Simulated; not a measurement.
# Tl24SeS11 (Carlinite): the cost of one run

Method: DFT, PBE, plane-wave PAW, default files, scalar-relativistic, as far as a step names no other.

A COD entry behind a cell of this session may itself be a prediction, so a difference from it is no test against experiment.

### Step 1. The starting structure

Symmetry: P-1, No. 2, triclinic system. Conventional cell: a = 8.100 Å, b = 10.715 Å, c = 12.127 Å, α = 90.00°, β = 90.00°, γ = 100.89°. Tl (site symmetry 1) has 3 S at 2.87 Å as nearest neighbours. Tl (site symmetry 1) is surrounded by 2 S at 2.87 Å and 1 Se at 2.87 Å. Around Tl (site symmetry 1) lie 1 Se at 2.87 Å and 2 S at 2.87 Å. Only part of the 20 independent sites is listed.

Structure file:

```
CELL_PARAMETERS angstrom
8.10000 0.00000 0.00000
-6.07500 10.52221 0.00000
0.00000 0.00000 12.12667
ATOMIC_POSITIONS crystal
Tl 0.16667 0.22222 0.36290
Tl 0.16667 0.22222 0.86290
Tl 0.16667 0.55556 0.36290
Tl 0.16667 0.55556 0.86290
Tl 0.16667 0.88889 0.36290
Tl 0.16667 0.88889 0.86290
Tl 0.66667 0.22222 0.36290
Tl 0.66667 0.22222 0.86290
Tl 0.66667 0.55556 0.36290
Tl 0.66667 0.55556 0.86290
Tl 0.66667 0.88889 0.36290
Tl 0.66667 0.88889 0.86290
Tl 0.33333 0.11111 0.13710
Tl 0.33333 0.11111 0.63710
Tl 0.33333 0.44444 0.13710
Tl 0.33333 0.44444 0.63710
Tl 0.33333 0.77778 0.13710
Tl 0.33333 0.77778 0.63710
Tl 0.83333 0.11111 0.13710
Tl 0.83333 0.11111 0.63710
Tl 0.83333 0.44444 0.13710
Tl 0.83333 0.44444 0.63710
Tl 0.83333 0.77778 0.13710
Tl 0.83333 0.77778 0.63710
Se 0.00000 0.00000 0.00000
S 0.00000 0.00000 0.50000
S 0.00000 0.33333 0.00000
S 0.00000 0.33333 0.50000
S 0.00000 0.66667 0.00000
S 0.00000 0.66667 0.50000
S 0.50000 0.00000 0.00000
S 0.50000 0.00000 0.50000
S 0.50000 0.33333 0.00000
S 0.50000 0.33333 0.50000
S 0.50000 0.66667 0.00000
S 0.50000 0.66667 0.50000
```

Atom 25 of the input is the impurity.

### Step 2. Gradients at the starting positions

Input file input.yaml:

```yaml
crystal:
  lattice:
    - [8.1, 0.0, 0.0]
    - [-6.075, 10.5222086559, 0.0]
    - [0.0, 0.0, 12.1266666666]
  atoms:
    - { symbol: Tl, position: [0.1666666666, 0.2222222222, 0.3629] }
    - { symbol: Tl, position: [0.1666666666, 0.2222222222, 0.8629] }
    - { symbol: Tl, position: [0.1666666666, 0.5555555556, 0.3629] }
    - { symbol: Tl, position: [0.1666666666, 0.5555555556, 0.8629] }
    - { symbol: Tl, position: [0.1666666666, 0.8888888889, 0.3629] }
    - { symbol: Tl, position: [0.1666666666, 0.8888888889, 0.8629] }
    - { symbol: Tl, position: [0.6666666666, 0.2222222222, 0.3629] }
    - { symbol: Tl, position: [0.6666666666, 0.2222222222, 0.8629] }
    - { symbol: Tl, position: [0.6666666666, 0.5555555556, 0.3629] }
    - { symbol: Tl, position: [0.6666666666, 0.5555555556, 0.8629] }
    - { symbol: Tl, position: [0.6666666666, 0.8888888889, 0.3629] }
    - { symbol: Tl, position: [0.6666666666, 0.8888888889, 0.8629] }
    - { symbol: Tl, position: [0.3333333334, 0.1111111111, 0.1371] }
    - { symbol: Tl, position: [0.3333333334, 0.1111111111, 0.6371] }
    - { symbol: Tl, position: [0.3333333334, 0.4444444444, 0.1371] }
    - { symbol: Tl, position: [0.3333333334, 0.4444444444, 0.6371] }
    - { symbol: Tl, position: [0.3333333334, 0.7777777778, 0.1371] }
    - { symbol: Tl, position: [0.3333333334, 0.7777777778, 0.6371] }
    - { symbol: Tl, position: [0.8333333334, 0.1111111111, 0.1371] }
    - { symbol: Tl, position: [0.8333333334, 0.1111111111, 0.6371] }
    - { symbol: Tl, position: [0.8333333334, 0.4444444444, 0.1371] }
    - { symbol: Tl, position: [0.8333333334, 0.4444444444, 0.6371] }
    - { symbol: Tl, position: [0.8333333334, 0.7777777778, 0.1371] }
    - { symbol: Tl, position: [0.8333333334, 0.7777777778, 0.6371] }
    - { symbol: Se, position: [0.0, 0.0, 0.0] }
    - { symbol: S, position: [0.0, 0.0, 0.5] }
    - { symbol: S, position: [0.0, 0.3333333333, 0.0] }
    - { symbol: S, position: [0.0, 0.3333333333, 0.5] }
    - { symbol: S, position: [0.0, 0.6666666667, 0.0] }
    - { symbol: S, position: [0.0, 0.6666666667, 0.5] }
    - { symbol: S, position: [0.5, 0.0, 0.0] }
    - { symbol: S, position: [0.5, 0.0, 0.5] }
    - { symbol: S, position: [0.5, 0.3333333333, 0.0] }
    - { symbol: S, position: [0.5, 0.3333333333, 0.5] }
    - { symbol: S, position: [0.5, 0.6666666667, 0.0] }
    - { symbol: S, position: [0.5, 0.6666666667, 0.5] }
kpoints:
  mp_grid: { grid: [3, 2, 2] }
scf:
  occupations: { method: fermi_dirac, width: 0.01 }
hamiltonian:
  xc: pbe
  pseudopotentials: { kind: paw }
output:
  forces: true
  stress: true
  populations: true
  efg: { quadrupole_moments_barn: { S: -0.0694 }, contact_densities: true }
```

On the command line:

```
$ dft run input.yaml --threads 4 --pin off --max-ram 8192MiB --backend cpu --events-out ev --progress --plain --runs-dir out
```

What time and memory should one allow on 4 threads of Intel Xeon Platinum 8375C at 2.90GHz (Ice Lake), shared host?

About 47 s, with a peak of 5.2 GiB.
